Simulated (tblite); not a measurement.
# IPEA1-xTB (GBSA water) run of CH5NSiTe (SMILES [H]/N=C(\[SiH3])[TeH])

Aim: the vertical singlet–triplet gap of CH5NSiTe at IPEA1-xTB (GBSA water), from 2 runs. Input form: an ASE script.

Program for the calculation: tblite 0.8.0.

5 further runs of the same task are left out: 1 that didn't finish, 4 set aside as unsound or not needed.

**1. The system as given**

CH5NSiTe has 9 atoms, charge 0, and is taken as a singlet. SMILES: `[H]/N=C(\[SiH3])[TeH]`. Geometry: a rough force-field guess. This is one conformer, not always the lowest.

Bond lengths: N1–C2 1.247 Å, C2–Si3 1.829 Å, C2–Te4 2.071 Å, N1–H5 1.024 Å, Si3–H6 1.445 Å, Si3–H7 1.478 Å, Si3–H8 1.543 Å, Te4–H9 1.764 Å. Some angles: N1–C2–Si3 118.6°, N1–C2–Te4 122.3°, Si3–C2–Te4 119.1°, C2–N1–H5 127.3°, C2–Si3–H6 110.7°, C2–Si3–H7 110.9°, C2–Si3–H8 108.9°, C2–Te4–H9 90.9°, H6–Si3–H7 110.9°, H6–Si3–H8 108.6°.

**2. Energy and gradient at IPEA1-xTB (GBSA water)**

Input file start.sdf:

```

     RDKit          3D

  9  8  0  0  0  0  0  0  0  0999 V2000
   -0.1866    1.4473   -0.9126 N   0  0  0  0  0  0  0  0  0  0  0  0
   -0.2397    0.6438    0.0399 C   0  0  0  0  0  0  0  0  0  0  0  0
    0.8240   -0.8428   -0.0101 Si  0  0  0  0  0  4  0  0  0  0  0  0
   -1.4368    0.9696    1.6976 Te  0  0  0  0  0  2  0  0  0  0  0  0
    0.3746    1.3624   -1.7655 H   0  0  0  0  0  0  0  0  0  0  0  0
    0.5255   -1.6462   -1.1737 H   0  0  0  0  0  0  0  0  0  0  0  0
    0.6807   -1.6362    1.2287 H   0  0  0  0  0  0  0  0  0  0  0  0
    2.3001   -0.4004   -0.0819 H   0  0  0  0  0  0  0  0  0  0  0  0
   -2.7533    0.0561    0.9605 H   0  0  0  0  0  0  0  0  0  0  0  0
  2  1  2  0
  3  2  1  0
  4  2  1  0
  5  1  1  0
  6  3  1  0
  7  3  1  0
  8  3  1  0
  9  4  1  0
M  END
$$$$
```

Input file job.py:

```python
# IPEA1-xTB energy and gradient with ASE
import json
import numpy as np
from ase.io import read
from tblite.ase import TBLite
from ase.units import kJ, mol as mol_
from ase.units import Debye

atoms = read("start.sdf")
start = atoms.get_positions()

atoms.calc = TBLite(
    method="IPEA1-xTB",
    charge=0,
    spin_polarization=1.0,
    solvation=("gbsa", "water"),
    verbosity=0,
)
print(f"Potential energy: {atoms.get_potential_energy() / (kJ / mol_):.6f} kJ/mol")
print(f"Dipole: {np.linalg.norm(atoms.get_dipole_moment()) / Debye:.4f} D")
print("Charges:", np.round(atoms.get_charges(), 4))
print("Forces (eV/angstrom):")
for a, F in zip(atoms, atoms.get_forces()):
    print(f"{a.symbol:<2} {F[0]:11.6f} {F[1]:11.6f} {F[2]:11.6f}")
json.dump(dict(energy=atoms.get_potential_energy(), forces=atoms.get_forces().tolist(), dipole=atoms.get_dipole_moment().tolist(), charges=atoms.get_charges().tolist(),
               symbols=atoms.get_chemical_symbols(), start=start.tolist(), final=atoms.positions.tolist()), open("results.json", "w"))
```

Launch:

```
python job.py
```

Output:

```text
Potential energy: -38209.564565 kJ/mol
Dipole: 1.6745 D
Charges: [-0.2869  0.0583  0.1418 -0.012   0.1958 -0.0459 -0.0509 -0.0594  0.0592]
Forces (eV/angstrom):
N    -1.102330    2.698938   -0.877882
C     1.575779   -1.536868   -1.242867
Si    2.325792   -1.370857    0.798628
Te   -3.199605   -0.513434    0.258335
H     0.027294   -0.600154    0.539177
H     0.176378    0.234809    0.313926
H     0.107524    0.404659   -0.837342
H    -1.893743   -0.589437   -0.022030
H     1.982910    1.272344    1.070057
```

Run time: 0.86 s. Hardware: 1 thread of Arm Neoverse N1, shared host.

**3. The triplet**

Input file input.sdf:

```

     RDKit          3D

  9  8  0  0  0  0  0  0  0  0999 V2000
   -0.1866    1.4473   -0.9126 N   0  0  0  0  0  0  0  0  0  0  0  0
   -0.2397    0.6438    0.0399 C   0  0  0  0  0  0  0  0  0  0  0  0
    0.8240   -0.8428   -0.0101 Si  0  0  0  0  0  4  0  0  0  0  0  0
   -1.4368    0.9696    1.6976 Te  0  0  0  0  0  2  0  0  0  0  0  0
    0.3746    1.3624   -1.7655 H   0  0  0  0  0  0  0  0  0  0  0  0
    0.5255   -1.6462   -1.1737 H   0  0  0  0  0  0  0  0  0  0  0  0
    0.6807   -1.6362    1.2287 H   0  0  0  0  0  0  0  0  0  0  0  0
    2.3001   -0.4004   -0.0819 H   0  0  0  0  0  0  0  0  0  0  0  0
   -2.7533    0.0561    0.9605 H   0  0  0  0  0  0  0  0  0  0  0  0
  2  1  2  0
  3  2  1  0
  4  2  1  0
  5  1  1  0
  6  3  1  0
  7  3  1  0
  8  3  1  0
  9  4  1  0
M  END
$$$$
```

Input file job.py:

```python
# IPEA1-xTB energy and gradient with ASE
import json
import numpy as np
from ase.io import read
from tblite.ase import TBLite
from ase.units import kJ, mol as mol_
from ase.units import Debye

system = read("input.sdf")
start = system.get_positions()

system.calc = TBLite(
    method="IPEA1-xTB",
    charge=0,
    multiplicity=3,
    spin_polarization=1.0,
    solvation=("gbsa", "water"),
    verbosity=0,
)
print(f"Energy: {system.get_potential_energy() / (kJ / mol_):.6f} kJ/mol")
print(f"Dipole: {np.linalg.norm(system.get_dipole_moment()) / Debye:.4f} D")
for a, q in zip(system, system.get_charges()):
    print(f"{a.symbol}{a.index + 1} {q:+.4f}")
print("Forces (eV/angstrom):")
for a, F in zip(system, system.get_forces()):
    print(f"{a.symbol:<2} {F[0]:11.6f} {F[1]:11.6f} {F[2]:11.6f}")
json.dump(dict(energy=system.get_potential_energy(), forces=system.get_forces().tolist(), dipole=system.get_dipole_moment().tolist(), charges=system.get_charges().tolist(),
               symbols=system.get_chemical_symbols(), start=start.tolist(), final=system.positions.tolist()), open("results.json", "w"))
```

Launch:

```
python job.py
```

Output:

```text
Energy: -37989.192383 kJ/mol
Dipole: 0.6631 D
N1 -0.3005
C2 +0.0299
Si3 +0.1249
Te4 +0.0875
H5 +0.2085
H6 -0.0542
H7 -0.0591
H8 -0.0748
H9 +0.0379
Forces (eV/angstrom):
N     0.427148    2.701751   -4.097158
C     0.098099   -2.517450    2.299899
Si    1.756061   -0.515084    1.267900
Te   -1.794744   -1.219527   -0.236419
H    -0.304887    0.313935    0.579907
H     0.119202    0.244978    0.205649
H     0.077514    0.482968   -0.887848
H    -1.663863   -0.623383   -0.102083
H     1.285470    1.131810    0.970153
```

It took 0.86 s on 1 thread of Arm Neoverse N1, shared host.

**4. Outcome**

Level: IPEA1-xTB (GBSA water).

| quantity | value |
| --- | --- |
| singlet: total energy | -14.55325 Eh |
| singlet: dipole moment | 1.67 D |
| singlet: largest force on an atom | 3.251 eV/Å |
| triplet: total energy | -14.46932 Eh |
| triplet: dipole moment | 0.66 D |
| triplet: largest force on an atom | 4.926 eV/Å |
| vertical energy of the triplet above the singlet | 2.284 eV |

At this shape the triplet lies 2.28 eV (220 kJ/mol) above the singlet. The largest force (singlet) is 3.25 eV/Å: the shape isn't a stationary point for this species at this level. Mulliken charges (singlet) run from -0.29 on N1 to +0.20 on H5. Mulliken charges (triplet) run from -0.30 on N1 to +0.21 on H5.
